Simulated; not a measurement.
# MoSe2/WS2: the cell at several levels of theory, part 2 of 3

The system is a MoSe2/WS2 bilayer, stacking AA, a generated structure that needn't be the ground state.

Plane waves. The steps go on from the part before.

**3. Relaxation with r2SCAN+rVV10**

Start: the result of step 2.

File input.yaml:

```yaml
crystal:
  lattice:
    - [3.2137990859, 0.0, 0.0]
    - [-1.6068995429, 2.783231651, 0.0]
    - [0.0, 0.0, 44.1502933648]
  atoms:
    - { symbol: Mo, position: [0.3333333333, 0.6666666667, 0.2396098507] }
    - { symbol: Se, position: [0.6666666667, 0.3333333333, 0.2780903273] }
    - { symbol: Se, position: [0.6666666667, 0.3333333333, 0.2011139395] }
    - { symbol: W, position: [0.3333333333, 0.6666666667, 0.3945774053] }
    - { symbol: S, position: [0.6666666667, 0.3333333333, 0.4298429833] }
    - { symbol: S, position: [0.6666666667, 0.3333333333, 0.3593576083] }
  periodic: [true, true, false]
kpoints:
  mp_grid: { grid: [12, 12, 1] }
hamiltonian:
  xc: r2scan
  dispersion: rvv10
scf:
  occupations: { method: fermi_dirac, width: 0.02 }
relax:
  f_tol: 0.005
  cell: {}
```

Launch:

```console
$ dft run input.yaml --threads 4 --pin off --max-ram 5529MiB --backend cpu --events-out ev --progress --plain --runs-dir out
```

Output:

```text
Warning: RAYON_NUM_THREADS=4 ignored (pool sized by the plan → 4); use --threads N
Engine: dft, aarch64-unknown-linux-gnu
Pseudopotentials: kind: paw
Pseudopotential: Mo, paw, valence charge 14, recommended cutoff 500 eV (meta_gga), Mo.paw
Pseudopotential: Se, paw, valence charge 16, recommended cutoff 500 eV (meta_gga), Se.paw
Pseudopotential: W, paw, valence charge 14, recommended cutoff 500 eV (meta_gga), W.paw
Pseudopotential: S, paw, valence charge 6, recommended cutoff 500 eV (meta_gga), S.paw
Functional definition: r2SCAN+rVV10
  parameter k0 = 0.174
  parameter k1 = 0.065
  parameter a1 = 4.9479
  exchange = r2scan_x(k0 = k0, k1 = k1, a1 = a1)
  correlation = r2scan_c + rvv10(11.95, 0.0093)
Crystal: 6 atoms, lattice volume = 394.913 Å³
Basis set: ecut = 500 eV, 9947 PW (Γ), exchange–correlation on 108×108×1440 points (64 copies of the dense FFT grid, shifted against one another)
Bands: 44, of which v1, the nominal top of the filled ones, is band 36 counted from 1 (35 counted from 0)
Symmetry: 6 space group operations
Space group: P3m1 (ITA 156), of the structure as read, at distance tolerance 7.3e-5 Å
k-points: 19 of 144 (time reversal used)
Non-local potential: Mo, projectors of the file, l = 0: 3, l = 1: 2, l = 2: 2, l = 3: 1
Non-local potential: Se, projectors of the file, l = 0: 2, l = 1: 2, l = 2: 3, l = 3: 1
Non-local potential: W, projectors of the file, l = 0: 3, l = 1: 2, l = 2: 2, l = 3: 1
Non-local potential: S, projectors of the file, l = 0: 2, l = 1: 2, l = 2: 2
PAW form: soft (Blöchl's): semilocal exchange-correlation on the pseudo side does not see the compensation charge
rVV10 density: all electrons in the spheres
PAW frozen core: Mo, regenerated for the run's functional (the file was generated under x = pbe(κ = 0.804, μ = 0.2195149727645171), c = pbe(β = 0.06672455060314922))
PAW frozen core: Se, regenerated for the run's functional (the file was generated under x = pbe(κ = 0.804, μ = 0.2195149727645171), c = pbe(β = 0.06672455060314922))
PAW frozen core: W, regenerated for the run's functional (the file was generated under x = pbe(κ = 0.804, μ = 0.2195149727645171), c = pbe(β = 0.06672455060314922))
PAW frozen core: S, regenerated for the run's functional (the file was generated under x = pbe(κ = 0.804, μ = 0.2195149727645171), c = pbe(β = 0.06672455060314922))
PAW one-centre angular grid: Mo, 590 points (default); XC on 160 Gauss nodes
PAW one-centre angular grid: Se, 590 points (default); XC on 160 Gauss nodes
PAW one-centre angular grid: W, 590 points (default); XC on 160 Gauss nodes
PAW one-centre angular grid: S, 302 points (default); XC on 160 Gauss nodes
Initial density: superposition of atomic densities (neutral atoms: chi_scale 0, normalization atom), corrected by the library's trained network
Initial wavefunctions: pseudopotential atomic-orbital guess
Functional: x = r2scan, c = r2scan + rvv10(b = 11.95, C = 0.0093); τ floored in thin density (d = 2e-4 eV/Å³)
SCF iter   1: F=—  HF=-28129.324345 eV  |F-HF|=—  |Δ(HF+E_count)|=         —  Δρ=6.13e-3  dr2=3.27e-1  dr2_τ=1.13e-1  ethr=1.77e-3  ⟨swp⟩=16.5  Hψ=5799  notcnv=0
preconditioner: auto → Resta (q_TF=auto, 2.054 Å⁻¹)  ε∞=2.6  [insulator: Δε(μ)=1.032 eV  Ē_g=8.735 eV  σ=0.020 eV  W_gap=1.00  n_scr=28 (ndim 8)  ℏωp=11.2 eV  f_vac=0.691  D(μ)=0.00/eV (n_scr^D=0)  ε∞_Penn≈2.6  vacuum switching on, ρ_ref=5.5e-3 e/Å³]
SCF iter   2: F=—  HF=-28129.442827 eV  |F-HF|=—  |Δ(HF+E_count)|=   1.18e-1  Δρ=5.54e-3  dr2=4.10e-1  dr2_τ=3.30e-2  ethr=4.54e-4  ⟨swp⟩=3.8  Hψ=1944  notcnv=0  defer=49
SCF iter   3: F=—  HF=-28129.398427 eV  |F-HF|=—  |Δ(HF+E_count)|=   4.44e-2  Δρ=2.03e-3  dr2=7.74e-3  dr2_τ=5.38e-4  ethr=4.54e-4  ⟨swp⟩=2.7  Hψ=1156  notcnv=0  defer=49
SCF iter   4: F=—  HF=-28129.404925 eV  |F-HF|=—  |Δ(HF+E_count)|=   6.50e-3  Δρ=1.13e-3  dr2=6.27e-3  dr2_τ=3.84e-4  ethr=1.07e-5  ⟨swp⟩=3.5  Hψ=2080  notcnv=0  defer=50
SCF iter   5: F=—  HF=-28129.407199 eV  |F-HF|=—  |Δ(HF+E_count)|=   2.27e-3  Δρ=2.89e-4  dr2=1.91e-3  dr2_τ=5.21e-5  ethr=8.71e-6  ⟨swp⟩=3.0  Hψ=1477  notcnv=0  defer=50
SCF iter   6: F=—  HF=-28129.407085 eV  |F-HF|=—  |Δ(HF+E_count)|=   1.14e-4  Δρ=1.12e-4  dr2=1.49e-4  dr2_τ=1.88e-5  ethr=2.65e-6  ⟨swp⟩=3.1  Hψ=1310  notcnv=0  defer=50
SCF iter   7: F=—  HF=-28129.407098 eV  |F-HF|=—  |Δ(HF+E_count)|=   1.31e-5  Δρ=4.60e-5  dr2=8.14e-6  dr2_τ=7.82e-7  ethr=2.07e-7  ⟨swp⟩=3.3  Hψ=1671  notcnv=0  defer=50
SCF iter   8: F=—  HF=-28129.407303 eV  |F-HF|=—  |Δ(HF+E_count)|=   2.05e-4  Δρ=1.86e-5  dr2=4.83e-6  dr2_τ=2.20e-7  ethr=1.13e-8  ⟨swp⟩=3.9  Hψ=1892  notcnv=0  defer=50
SCF iter   9: F=—  HF=-28129.407305 eV  |F-HF|=—  |Δ(HF+E_count)|=   1.67e-6  Δρ=8.19e-6  dr2=1.22e-6  dr2_τ=4.71e-8  ethr=6.71e-9  ⟨swp⟩=2.7  Hψ=1207  notcnv=0  defer=50
SCF iter  10: F=-28129.407306 eV  HF=-28129.407305 eV  |F-HF|=1.94e-7  |Δ(HF+E_count)|=   3.84e-7  Δρ=3.32e-6  dr2=5.44e-8  dr2_τ=2.49e-9  ethr=1.39e-10  ⟨swp⟩=6.5  Hψ=4712  notcnv=0
SCF 1 converged in 10 iterations: F = -28129.407306 eV  dr2 = 5.44e-8
relax step   1: F+E_penalty+E_count = -28129.40730564 eV  Δ(F+E_penalty+E_count) = +0.000e0 eV  max|allowed force component| = 2.257e-1 eV/Å  Δτ_max = 0.0000 Å  P = +1.188 N/m  Ω = 394.913 Å³  fix = [c, alpha, beta]  reactions: c +0.000 N/m  (10 SCF iters, dr2 threshold 1.00e-7 eV, accepted)
Crystal: 6 atoms, lattice volume = 405.872 Å³
Basis set: ecut = 500 eV, 10175 PW (Γ), exchange–correlation on 108×108×1440 points (64 copies of the dense FFT grid, shifted against one another)
rVV10 density: all electrons in the spheres
Initial density: handed on by an earlier stage of this run
Initial wavefunctions: those handed on with the density
iter 1 solved again at ethr=2.65e-4 eV; its pass at ethr=3.10e-3 eV (dr2=1.90e-1 eV) is discarded
SCF iter   1: F=—  HF=-28128.145944 eV  |F-HF|=—  |Δ(HF+E_count)|=         —  Δρ=8.25e-3  dr2=1.94e-1  dr2_τ=5.02e0  ethr=2.65e-4  ⟨swp⟩=2.7  Hψ=5972  notcnv=0
preconditioner: auto → Resta (q_TF=auto, 2.045 Å⁻¹)  ε∞=2.6  [insulator: Δε(μ)=1.004 eV  Ē_g=8.662 eV  σ=0.020 eV  W_gap=1.00  n_scr=28 (ndim 8)  ℏωp=11.1 eV  f_vac=0.694  D(μ)=0.00/eV (n_scr^D=0)  ε∞_Penn≈2.6  vacuum switching on, ρ_ref=5.4e-3 e/Å³]
SCF iter   2: F=—  HF=-28129.384106 eV  |F-HF|=—  |Δ(HF+E_count)|=    1.24e0  Δρ=5.50e-3  dr2=1.43e-1  dr2_τ=9.19e-3  ethr=2.65e-4  ⟨swp⟩=4.3  Hψ=2026  notcnv=0
SCF iter   3: F=—  HF=-28129.395898 eV  |F-HF|=—  |Δ(HF+E_count)|=   1.18e-2  Δρ=3.73e-3  dr2=1.13e-1  dr2_τ=8.30e-3  ethr=1.98e-4  ⟨swp⟩=4.1  Hψ=1751  notcnv=0  defer=2
SCF iter   4: F=—  HF=-28129.393302 eV  |F-HF|=—  |Δ(HF+E_count)|=   2.60e-3  Δρ=9.88e-4  dr2=1.15e-2  dr2_τ=1.27e-3  ethr=1.58e-4  ⟨swp⟩=2.9  Hψ=1454  notcnv=0  defer=50
SCF iter   5: F=—  HF=-28129.392507 eV  |F-HF|=—  |Δ(HF+E_count)|=   7.95e-4  Δρ=4.74e-4  dr2=1.94e-3  dr2_τ=1.35e-4  ethr=1.60e-5  ⟨swp⟩=3.2  Hψ=1640  notcnv=0  defer=50
SCF iter   6: F=—  HF=-28129.392418 eV  |F-HF|=—  |Δ(HF+E_count)|=   8.84e-5  Δρ=2.80e-4  dr2=3.60e-4  dr2_τ=2.43e-5  ethr=2.69e-6  ⟨swp⟩=3.1  Hψ=1531  notcnv=0  defer=50
SCF iter   7: F=—  HF=-28129.392678 eV  |F-HF|=—  |Δ(HF+E_count)|=   2.60e-4  Δρ=1.42e-4  dr2=1.60e-4  dr2_τ=1.02e-5  ethr=5.01e-7  ⟨swp⟩=3.4  Hψ=1578  notcnv=0  defer=50
SCF iter   8: F=—  HF=-28129.392698 eV  |F-HF|=—  |Δ(HF+E_count)|=   2.01e-5  Δρ=5.25e-5  dr2=1.59e-5  dr2_τ=5.06e-7  ethr=2.23e-7  ⟨swp⟩=2.9  Hψ=1165  notcnv=0  defer=50
SCF iter   9: F=—  HF=-28129.392706 eV  |F-HF|=—  |Δ(HF+E_count)|=   8.16e-6  Δρ=2.09e-5  dr2=4.45e-6  dr2_τ=1.07e-7  ethr=2.21e-8  ⟨swp⟩=3.3  Hψ=1664  notcnv=0  defer=50
SCF iter  10: F=—  HF=-28129.392707 eV  |F-HF|=—  |Δ(HF+E_count)|=   9.62e-7  Δρ=8.16e-6  dr2=1.25e-6  dr2_τ=3.68e-8  ethr=6.18e-9  ⟨swp⟩=2.9  Hψ=1314  notcnv=0  defer=50
SCF iter  11: F=-28129.392707 eV  HF=-28129.392707 eV  |F-HF|=1.81e-8  |Δ(HF+E_count)|=   1.14e-7  Δρ=2.94e-6  dr2=5.48e-8  dr2_τ=1.44e-9  ethr=8.33e-10  ⟨swp⟩=7.6  Hψ=3634  notcnv=0
SCF 2 converged in 11 iterations: F = -28129.392707 eV  dr2 = 5.48e-8
relax step   2: F+E_penalty+E_count = -28129.39270726 eV  Δ(F+E_penalty+E_count) = +1.460e-2 eV  max|allowed force component| = 3.873e-1 eV/Å  Δτ_max = 0.1926 Å  P = -1.436 N/m  Ω = 405.872 Å³  energy of the carried Pulay correction = -6.930e-4 eV  fix = [c, alpha, beta]  (11 SCF iters, dr2 threshold 6.00e-7 eV, rejected (line search))
Crystal: 6 atoms, lattice volume = 399.039 Å³
Basis set: ecut = 500 eV, 10031 PW (Γ), exchange–correlation on 108×108×1440 points (64 copies of the dense FFT grid, shifted against one another)
rVV10 density: all electrons in the spheres
iter 1 solved again at ethr=6.26e-5 eV; its pass at ethr=3.10e-3 eV (dr2=4.50e-2 eV) is discarded
SCF iter   1: F=—  HF=-28129.080732 eV  |F-HF|=—  |Δ(HF+E_count)|=         —  Δρ=4.15e-3  dr2=4.21e-2  dr2_τ=1.14e0  ethr=6.26e-5  ⟨swp⟩=3.4  Hψ=5802  notcnv=0
preconditioner: auto → Resta (q_TF=auto, 2.051 Å⁻¹)  ε∞=2.6  [insulator: Δε(μ)=1.163 eV  Ē_g=8.694 eV  σ=0.020 eV  W_gap=1.00  n_scr=28 (ndim 8)  ℏωp=11.2 eV  f_vac=0.689  D(μ)=0.00/eV (n_scr^D=0)  ε∞_Penn≈2.6  vacuum switching on, ρ_ref=5.5e-3 e/Å³]
SCF iter   2: F=—  HF=-28129.418106 eV  |F-HF|=—  |Δ(HF+E_count)|=   3.37e-1  Δρ=2.61e-3  dr2=2.29e-2  dr2_τ=2.09e-3  ethr=5.85e-5  ⟨swp⟩=3.9  Hψ=1905  notcnv=0
SCF iter   3: F=—  HF=-28129.423116 eV  |F-HF|=—  |Δ(HF+E_count)|=   5.01e-3  Δρ=1.67e-3  dr2=2.18e-2  dr2_τ=1.49e-3  ethr=3.18e-5  ⟨swp⟩=3.4  Hψ=1698  notcnv=0
SCF iter   4: F=—  HF=-28129.422391 eV  |F-HF|=—  |Δ(HF+E_count)|=   7.25e-4  Δρ=3.01e-4  dr2=1.04e-3  dr2_τ=1.06e-4  ethr=3.03e-5  ⟨swp⟩=2.9  Hψ=1502  notcnv=0
SCF iter   5: F=—  HF=-28129.422600 eV  |F-HF|=—  |Δ(HF+E_count)|=   2.09e-4  Δρ=2.20e-4  dr2=1.17e-3  dr2_τ=2.68e-5  ethr=1.44e-6  ⟨swp⟩=3.2  Hψ=1900  notcnv=0
SCF iter   6: F=—  HF=-28129.422505 eV  |F-HF|=—  |Δ(HF+E_count)|=   9.49e-5  Δρ=1.03e-4  dr2=5.43e-5  dr2_τ=2.41e-6  ethr=1.44e-6  ⟨swp⟩=2.8  Hψ=1301  notcnv=0
SCF iter   7: F=—  HF=-28129.422527 eV  |F-HF|=—  |Δ(HF+E_count)|=   2.20e-5  Δρ=6.91e-5  dr2=7.01e-5  dr2_τ=4.37e-6  ethr=7.54e-8  ⟨swp⟩=3.7  Hψ=1855  notcnv=0
SCF iter   8: F=—  HF=-28129.422517 eV  |F-HF|=—  |Δ(HF+E_count)|=   1.08e-5  Δρ=1.80e-5  dr2=3.07e-6  dr2_τ=2.59e-7  ethr=7.54e-8  ⟨swp⟩=2.4  Hψ=1184  notcnv=0
SCF iter   9: F=—  HF=-28129.422712 eV  |F-HF|=—  |Δ(HF+E_count)|=   1.95e-4  Δρ=8.81e-6  dr2=1.06e-6  dr2_τ=3.98e-8  ethr=4.27e-9  ⟨swp⟩=3.2  Hψ=1758  notcnv=0  defer=2
SCF iter  10: F=—  HF=-28129.422712 eV  |F-HF|=—  |Δ(HF+E_count)|=   4.48e-8  Δρ=4.10e-6  dr2=1.99e-7  dr2_τ=7.82e-9  ethr=1.47e-9  ⟨swp⟩=3.4  Hψ=1559  notcnv=0  defer=2
SCF iter  11: F=—  HF=-28129.422712 eV  |F-HF|=—  |Δ(HF+E_count)|=   2.24e-8  Δρ=1.64e-6  dr2=2.10e-8  dr2_τ=5.31e-10  ethr=2.77e-10  ⟨swp⟩=2.9  Hψ=1274  notcnv=0  defer=2
SCF iter  12: F=—  HF=-28129.422712 eV  |F-HF|=—  |Δ(HF+E_count)|=   1.16e-8  Δρ=4.86e-7  dr2=1.87e-9  dr2_τ=2.77e-11  ethr=2.92e-11  ⟨swp⟩=3.2  Hψ=1594  notcnv=0  defer=2
SCF iter  13: F=—  HF=-28129.422712 eV  |F-HF|=—  |Δ(HF+E_count)|=   1.59e-9  Δρ=1.22e-7  dr2=2.18e-10  dr2_τ=8.56e-12  ethr=2.60e-12  ⟨swp⟩=3.0  Hψ=1666  notcnv=0  defer=2
SCF iter  14: F=—  HF=-28129.422712 eV  |F-HF|=—  |Δ(HF+E_count)|=  2.87e-10  Δρ=8.11e-8  dr2=9.71e-11  dr2_τ=4.80e-12  ethr=1.00e-12  ⟨swp⟩=2.7  Hψ=1153  notcnv=0  defer=2
SCF iter  15: F=-28129.422712 eV  HF=-28129.422712 eV  |F-HF|=0.00e0  |Δ(HF+E_count)|=  3.27e-11  Δρ=2.31e-8  dr2=7.20e-12  dr2_τ=3.05e-13  ethr=1.00e-12  ⟨swp⟩=9.8  Hψ=5787  notcnv=0
SCF 3 converged in 15 iterations: F = -28129.422712 eV  dr2 = 7.20e-12
relax step   3: F+E_penalty+E_count = -28129.42271158 eV  Δ(F+E_penalty+E_count) = -1.541e-2 eV  max|allowed force component| = 1.590e-2 eV/Å  Δτ_max = 0.0932 Å  P = +0.078 N/m  Ω = 399.039 Å³  energy of the carried Pulay correction = -2.632e-4 eV  fix = [c, alpha, beta]  reactions: c +0.000 N/m  (15 SCF iters, accepted)
[... 14 lines left out ...]
relax step   4: F+E_penalty+E_count = -28129.42275337 eV  Δ(F+E_penalty+E_count) = -4.179e-5 eV  max|allowed force component| = 1.073e-2 eV/Å  Δτ_max = 0.0046 Å  P = -0.053 N/m  Ω = 399.207 Å³  energy of the carried Pulay correction = -2.738e-4 eV  fix = [c, alpha, beta]  reactions: c -0.000 N/m  (8 SCF iters, dr2 threshold 1.58e-8 eV, accepted)
[... 14 lines left out ...]
relax step   5: F+E_penalty+E_count = -28129.42280111 eV  Δ(F+E_penalty+E_count) = -4.774e-5 eV  max|allowed force component| = 5.058e-3 eV/Å  Δτ_max = 0.0070 Å  P = +0.003 N/m  Ω = 399.087 Å³  energy of the carried Pulay correction = -2.662e-4 eV  fix = [c, alpha, beta]  reactions: c +0.000 N/m  (9 SCF iters, dr2 threshold 7.20e-9 eV, accepted)
[... 13 lines left out ...]
relax step   6: F+E_penalty+E_count = -28129.42280150 eV  Δ(F+E_penalty+E_count) = -3.917e-7 eV  max|allowed force component| = 7.663e-4 eV/Å  Δτ_max = 0.0009 Å  P = +0.003 N/m  Ω = 399.115 Å³  energy of the carried Pulay correction = -2.680e-4 eV  fix = [c, alpha, beta]  reactions: c +0.000 N/m  (8 SCF iters, dr2 threshold 1.60e-9 eV, accepted)
rVV10 density: all electrons in the spheres
Initial wavefunctions: pseudopotential atomic-orbital guess (no wavefunctions were taken with the density)
iter 1 solved again at ethr=1.99e-7 eV; its pass at ethr=3.10e-3 eV (dr2=1.43e-4 eV) is discarded
SCF iter   1: F=—  HF=-28129.422882 eV  |F-HF|=—  |Δ(HF+E_count)|=         —  Δρ=1.46e-5  dr2=6.38e-8  dr2_τ=6.54e-7  ethr=1.99e-7  ⟨swp⟩=6.8  Hψ=9696  notcnv=0
eigensolver tolerance schedule: the retry pair's looser diagonalisation over-reported the residual by 2240.41 of it (diagonalisation noise at 0.17 of the residual, at the tolerance the schedule requests for it); recorded, not acted on — ethr = c·dr2/N_el stays at c = 1.0e-1
SCF iter   2: F=—  HF=-28129.423078 eV  |F-HF|=—  |Δ(HF+E_count)|=   1.96e-4  Δρ=7.50e-6  dr2=1.90e-8  dr2_τ=6.60e-8  ethr=8.86e-11  ⟨swp⟩=5.9  Hψ=3044  notcnv=0
SCF iter   3: F=—  HF=-28129.423081 eV  |F-HF|=—  |Δ(HF+E_count)|=   3.35e-6  Δρ=1.53e-6  dr2=2.12e-8  dr2_τ=1.96e-9  ethr=2.63e-11  ⟨swp⟩=4.0  Hψ=1852  notcnv=0
SCF iter   4: F=—  HF=-28129.423081 eV  |F-HF|=—  |Δ(HF+E_count)|=   1.50e-8  Δρ=2.69e-7  dr2=3.42e-10  dr2_τ=2.38e-10  ethr=2.63e-11  ⟨swp⟩=2.4  Hψ=1139  notcnv=0
SCF iter   5: F=—  HF=-28129.423081 eV  |F-HF|=—  |Δ(HF+E_count)|=  4.00e-11  Δρ=1.62e-7  dr2=1.69e-10  dr2_τ=3.29e-11  ethr=1.00e-12  ⟨swp⟩=3.2  Hψ=1881  notcnv=0
SCF iter   6: F=—  HF=-28129.423081 eV  |F-HF|=—  |Δ(HF+E_count)|=  3.24e-10  Δρ=9.72e-8  dr2=4.03e-11  dr2_τ=5.66e-12  ethr=1.00e-12  ⟨swp⟩=1.9  Hψ=1112  notcnv=0
SCF iter   7: F=—  HF=-28129.423081 eV  |F-HF|=—  |Δ(HF+E_count)|=  1.35e-10  Δρ=3.79e-8  dr2=3.07e-11  dr2_τ=1.15e-12  ethr=1.00e-12  ⟨swp⟩=11.5  Hψ=5492  notcnv=0
SCF iter   8: F=-28129.423081 eV  HF=-28129.423081 eV  |F-HF|=2.22e-10  |Δ(HF+E_count)|=  1.35e-10  Δρ=1.58e-8  dr2=1.05e-12  dr2_τ=3.66e-13  ethr=1.00e-12  ⟨swp⟩=8.8  Hψ=4988  notcnv=0
SCF 7 converged in 8 iterations: F = -28129.423081 eV  dr2 = 1.05e-12
relax step   7: F+E_penalty+E_count = -28129.42308129 eV  Δ(F+E_penalty+E_count) = -2.798e-4 eV  max|allowed force component| = 7.716e-4 eV/Å  Δτ_max = 0.0000 Å  P = +0.005 N/m  Ω = 399.115 Å³  fix = [c, alpha, beta]  reactions: c +0.000 N/m  stress off target by 4.80e-3 N/m on what of the cell is left free  SCF on the basis re-selected at this cell (its energy is not comparable with the rows above)  (8 SCF iters)
basis re-selected at this cell: Δ(F+E_penalty+E_count) = -2.798e-4 eV, ΔP = +0.002 N/m vs the last step (what re-selecting the basis moved, of the pressure what is left beyond the Pulay correction that the steps carried, after the strain that the cell walked since its last selection, with what the two solves' SCF thresholds leave and, on support functions, any second-order correction that the steps lacked; it is no measure of the basis error at this ecutwfc). This SCF's stress stands 4.80e-3 N/m from its target on what of the cell is left free (relax.cell.stress_2d_tol is 5.00e-2 N/m) and its largest allowed force component is 7.72e-4 eV/Å (relax.f_tol is 5.00e-3 eV/Å): within both
SCF converged after 8 iterations
Free energy (F): -28129.423081 eV
Harris-Foulkes:  -28129.423081 eV  (|F-HF|=2.22e-10)
Internal energy: -28129.423081 eV  (E = F + TS)
E sigma→0 (E₀):  -28129.423081 eV
Fermi energy:    -4.913725 eV
--- Per-component energies (eV) ---
  E_band       = -2299.959073
  E_kinetic    = 1344.845439
  E_local      = -365867.128139  (includes V_loc(G=0)·N_el)
  E_nonlocal   = -990.013711
  E_hartree    = 181977.137760
  E_xc         = -800.738149
  E_vxc        = -917.220880  (∫ρ·V_xc dr)
  E_paw        = -16879.542068  (= ΣΔE_a)
  E_vpaw       = 125.436820  (= ΣTr[D̂ρ^β])
  E_aug_tail   = -0.000436  (compensation charges beyond the density's cutoff)
  E_vtau       = 49.846377  (kinetic-family band-sum trace: ∫τ·v_τ [+ j·A + Jᵃ·Aᵃ] dr)
  E_ewald      = 173090.574448
  E_core_change = -4.558226  (= ΣΔE_core)
  E_smearing   = -0.000000  (= −TS)
  E_closure    = 0.000000  (closes the sum)
  Σ components = -28129.423081   (vs F -28129.423081, Δ=0.00e0)
--- Forces (eV/Å), atoms counted from 1 ---
  atom   1  Mo    -0.00000000     0.00000000     0.00059325
  atom   2  Se     0.00000000    -0.00000000    -0.00009239
  atom   3  Se     0.00000000    -0.00000000    -0.00074464
  atom   4  W      0.00000000     0.00000000     0.00020277
  atom   5  S      0.00000000    -0.00000000     0.00077383
  atom   6  S      0.00000000     0.00000000    -0.00071962
  max |Σ_I F_I| component: 1.32e-5 eV/Å
--- 2D stress c σ (N/m, compression-positive) ---
        0.004803      -0.000000      -0.000000
       -0.000000       0.004803       0.000000
       -0.000000       0.000000       0.000000
  P = ½ c Tr σ = 0.0048 N/m
--- Relaxed structure (6 steps of the walk, 5 accepted, 1 SCFs on fresh bases) ---
  F+E_penalty+E_count = -28129.42308129 eV   max|allowed force component| = 7.716e-4 eV/Å   (the final SCF, on the basis selected at the relaxed cell)
  cell:  # Å, volume = 399.1147 Å³
    - [3.2308498050990786, -2.9020699399720655e-11, 8.289138294052002e-92]
    - [-1.615424902524407, 2.7979980070423154, -1.657827239498162e-91]
    - [1.138739160848349e-90, -1.9723534180452614e-90, 44.1502933648]
  atoms:
    - { symbol: Mo, position: [0.33333333333333326, 0.6666666666666665, 0.23760148559680483] }
    - { symbol: Se, position: [0.6666666666666665, 0.3333333333333332, 0.27573160269683844] }
    - { symbol: Se, position: [0.6666666666666665, 0.3333333333333332, 0.19949416612971765] }
    - { symbol: W, position: [0.33333333333333326, 0.6666666666666665, 0.3965895961115922] }
    - { symbol: S, position: [0.6666666666666665, 0.3333333333333332, 0.4315198129712517] }
    - { symbol: S, position: [0.6666666666666665, 0.3333333333333332, 0.36165545089379453] }
```

It took 3.6 min on 4 threads of Arm Neoverse V1, shared host; peak memory 1.9 GiB.

Ionic steps:

```
step  energy change (meV/atom)  largest force (eV/Å)  area (Å²/atom)
   1                       0.0                0.2257           1.491
  2*                       2.4                0.3873           1.532
   3                      -2.6                0.0159           1.506
   4                      -2.6                0.0107           1.507
   5                      -2.6                0.0051           1.507
   6                      -2.6                0.0008           1.507
   7                      -2.6                0.0008           1.507
```

A star marks a trial step that the optimiser took back.

The table lists every geometry solved, with passes on a fresh basis, whose energies don't compare exactly with the rows above.

|  | before | after | change |
| --- | --- | --- | --- |
| a (Å) | 3.214 | 3.231 | +0.53 % |
| area (Å²/atom) | 1.491 | 1.507 | +1.06 % |
| shortest distance (Å) | 2.421 | 2.420 | -0.03 % |
| thickness (Å) | 10.098 | 10.244 | +0.146 Å |

(Part 2 of 3 ends here.)
